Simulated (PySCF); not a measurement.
# C6H5BOS: a tour of settings, part 2 of 2

PySCF 2.14.0. Atoms count from 0. Earlier steps stand in the parts before.

**6. J couplings: PBE0/pcSseg-0**

The job: settings as JSON, then the geometry in Å.

```
{"job": {"kind": "j", "xc": "PBE0", "basis": "pcSseg-0", "scf": {"max_cycle": 51}}, "charge": 0, "multiplicity": 1}
B      3.079115    -0.438458     0.188865
C      1.873301    -0.295515     0.141920
C      0.841961     0.576767    -0.694199
C     -0.531518     0.476509    -0.464771
O     -1.642293     1.049577    -0.973795
C     -2.682096     0.508373    -0.301263
C     -2.289749    -0.402856     0.634213
C     -0.879839    -0.435764     0.538493
S      0.509216    -1.180919     1.206663
H      3.752026     0.186579    -0.533578
H      3.549686    -1.190222     0.949288
H      1.300070     1.221366    -1.421548
H     -3.660780     0.851323    -0.574887
H     -2.918325    -0.962968     1.294170
```

Method: PBE0/pcSseg-0 indirect spin-spin coupling, non-relativistic, gas phase.

What it wrote:

```text
final grid: 128272 points
cycle   1  E = -727.8730581637  dE =  2.000e+00  |g| = 6.256e-01  |ddm| = 4.655e+00
cycle   2  E = -727.4039023429  dE =  4.692e-01  |g| = 1.339e+00  |ddm| = 2.722e+00
cycle   3  E = -727.9953254329  dE = -5.914e-01  |g| = 2.269e-01  |ddm| = 1.937e+00
cycle   4  E = -728.0068737551  dE = -1.155e-02  |g| = 7.349e-02  |ddm| = 3.221e-01
cycle   5  E = -728.0079838891  dE = -1.110e-03  |g| = 2.984e-02  |ddm| = 9.796e-02
cycle   6  E = -728.0081773139  dE = -1.934e-04  |g| = 7.385e-03  |ddm| = 3.842e-02
cycle   7  E = -728.0081897663  dE = -1.245e-05  |g| = 3.062e-03  |ddm| = 1.254e-02
cycle   8  E = -728.0081925644  dE = -2.798e-06  |g| = 9.561e-04  |ddm| = 5.511e-03
cycle   9  E = -728.0081928491  dE = -2.846e-07  |g| = 2.718e-04  |ddm| = 1.623e-03
cycle  10  E = -728.0081928676  dE = -1.852e-08  |g| = 9.321e-05  |ddm| = 4.432e-04
cycle  11  E = -728.0081928699  dE = -2.326e-09  |g| = 2.608e-05  |ddm| = 1.430e-04
cycle  12  E = -728.0081928701  dE = -1.623e-10  |g| = 9.079e-06  |ddm| = 4.446e-05
converged SCF energy = -728.0081928701

Indirect spin-spin couplings (Hz)
  i      j    bonds     total        FC       PSO       DSO        SD
  0 B    1 C    1    219.904   222.141    -2.531     0.244     0.050
  0 B    2 C    2     11.172     9.136     0.940    -0.059     1.157
  0 B    3 C    3      5.509     5.664     0.029    -0.076    -0.108
  0 B    5 C    5      2.732     2.102     0.056    -0.086     0.661
  0 B    6 C    4     -0.865    -0.672     0.080    -0.090    -0.182
  0 B    7 C    3      7.485     6.674     0.173    -0.097     0.735
  0 B    8 S    2      8.089     7.167     0.940    -0.014    -0.004
  0 B    9 H    1    134.161   134.194    -1.202     0.959     0.210
  0 B   10 H    1    126.643   126.581    -1.125     0.969     0.218
  0 B   11 H    3      0.428     0.333     0.198    -0.133     0.030
  0 B   12 H    6     -0.394    -0.215     0.137    -0.321     0.006
  1 C    9 H    2      9.593    10.112    -0.312    -0.207         -
  1 C   10 H    2    -12.446   -11.825    -0.413    -0.208         -
  1 C   11 H    2      0.099     1.356    -1.253    -0.004         -
  1 C   12 H    5     -0.762    -0.423    -0.063    -0.276         -
  1 C   13 H    4      0.368     0.600     0.043    -0.276         -
  2 C    9 H    3     13.144    13.154    -0.072     0.063         -
  2 C   10 H    3     17.612    17.738     0.174    -0.299         -
  2 C   11 H    1    183.404   182.855    -0.351     0.900         -
  2 C   12 H    4      1.161     1.414     0.142    -0.396         -
  2 C   13 H    4     -0.814    -0.528     0.101    -0.387         -
  3 C    9 H    4      0.802     0.865     0.068    -0.131         -
  3 C   10 H    4      1.286     1.462     0.033    -0.209         -
  3 C   11 H    2     -5.320    -4.428    -0.771    -0.121         -
  3 C   12 H    3      9.859    10.322     0.122    -0.585         -
  3 C   13 H    3      5.860     6.262     0.064    -0.466         -
  4 O    9 H    5     -0.528    -0.617     0.012     0.077         -
  4 O   10 H    5     -1.117    -1.245     0.006     0.121         -
  4 O   11 H    3     -0.282    -0.349     0.054     0.013         -
  4 O   12 H    2    -19.956   -20.952     0.867     0.130         -
  4 O   13 H    3     -1.767    -2.341     0.265     0.309         -
  5 C    9 H    6     -1.286    -1.137     0.050    -0.199         -
  5 C   10 H    6     -1.188    -1.008     0.036    -0.217         -
  5 C   11 H    4      0.164     0.347     0.175    -0.358         -
  5 C   12 H    1    225.974   224.955    -0.045     1.064         -
  5 C   13 H    2      3.140     4.597    -1.095    -0.363         -
  6 C    9 H    5      2.506     2.652     0.072    -0.218         -
  6 C   10 H    5      1.537     1.693     0.050    -0.206         -
  6 C   11 H    4     -0.690    -0.394     0.085    -0.381         -
  6 C   12 H    2      5.303     6.522    -0.775    -0.445         -
  6 C   13 H    1    198.667   197.051     0.599     1.017         -
  7 C    9 H    4     -1.343    -1.132     0.012    -0.224         -
  7 C   10 H    4     -1.411    -1.215     0.052    -0.248         -
  7 C   11 H    3     10.331    10.745    -0.020    -0.395         -
  7 C   12 H    3      8.460     8.979    -0.038    -0.482         -
  7 C   13 H    2     -4.664    -3.983    -0.490    -0.191         -
  8 S    9 H    3     18.030    18.103     0.013    -0.085         -
  8 S   10 H    3     14.944    14.838     0.086     0.020         -
  8 S   11 H    3      0.459     0.607    -0.034    -0.115         -
  8 S   13 H    3     -0.836    -0.534    -0.270    -0.032         -
  9 H   10 H    2    -14.524   -13.328     0.671    -1.868         -
  9 H   11 H    4      0.210    -0.271    -0.392     0.874         -
  9 H   13 H    6     -0.717    -0.168     0.306    -0.855         -
 10 H   11 H    4     -1.232    -0.525     0.535    -1.242         -
 10 H   12 H    7     -0.259     0.278     0.288    -0.825         -
 10 H   13 H    6     -0.599    -0.102     0.209    -0.707         -
 11 H   12 H    5     -0.946    -0.170     0.450    -1.226         -
 11 H   13 H    5     -0.360     0.573     0.579    -1.512         -
 12 H   13 H    3      1.864     2.565     0.338    -1.039         -
```

Wall time 10 s (1 thread of Arm Neoverse V2, shared host); peak memory 0.61 GiB.

The run ended normally, but its values are not to be used for the molecule: one atom of the first bond was moved so that the bond is 0.8 times as long. Its HOMO lies at -7.40 eV, against -6.78 eV in step 2 (PBE0/pcSseg-1), a different level, so the two don't compare directly.

**7. Run by run: NMR shifts**

Shifts (ppm) of some atoms, chosen among heavy atoms and hydrogens apart, means over like atoms, with basis size and wall time:

```csv
run,C3,C5,C2,C6,H12,H9,O4,functions,time
PBE0/pcSseg-1,165.7,156.2,132.8,113.3,7.89,6.81,268.9,185,29 s
PW91/aug-cc-pVDZ,156.7,144.9,119.2,103.7,8.09,7.04,251.5,256,74 s
```

**8. Outcome**

This closing draws on all 2 parts.

| quantity | value |
| --- | --- |
| ¹³C shifts against TMS (PBE0/pcSseg-1) | 165.7, 159.3, 156.2, 154.0, 132.8, 113.3 ppm |
| ¹H shifts against TMS (PBE0/pcSseg-1, means over atoms taken as alike) | 7.89, 7.89, 7.08, 6.81 ppm |
| ¹¹B shifts against BF3·OEt2 (PBE0/pcSseg-1) | 60.2 ppm |
| ¹⁷O shifts against H2O (PBE0/pcSseg-1) | 268.9 ppm |
| ³³S shifts against CS2 (PBE0/pcSseg-1) | 179 ppm |
| surface potential, least and greatest | -0.53 V and 1.41 V |
| lowest singlet (PBE0/def2-SVPD) | 4.19 eV (296 nm), f = 0.424 |
| lowest triplet | 2.67 eV |
| range of the shift of O4 | 251.5 to 268.9 ppm |
| property runs in this session | 5, of which 0 failed and 1 gave unsound results |

Single values in the summary come from the first run of each kind that ended normally (PBE0/pcSseg-1; PBE0/def2-SVPD), which need not be the best level. At PBE0/pcSseg-1: The largest span, 345 ppm, is at O4, where the paramagnetic term is -331 ppm. NICS(1)zz of -24 ppm above the planar ring from C1 marks a diatropic (aromatic) ring current. NICS(1)zz of -23 ppm above the planar ring from C3 marks a diatropic (aromatic) ring current. At PBE0/pcSseg-1, counted by nearest atom on the grid, the HOMO lies on C1, C5 about 21 % each; C3, C7 about 12 % each, the LUMO on B0 28 %; C2 14 %. The first singlet state (HOMO→LUMO 0.95) lies at 4.19 eV and is bright. The lowest triplet lies 1.51 eV below the lowest singlet (triplets in Tamm-Dancoff, singlets in full TDDFT). Among the atoms with a shift in every run: Across the 2 runs the shift of O4 moves most, between 251.5 (PW91/aug-cc-pVDZ) and 268.9 ppm (PBE0/pcSseg-1).
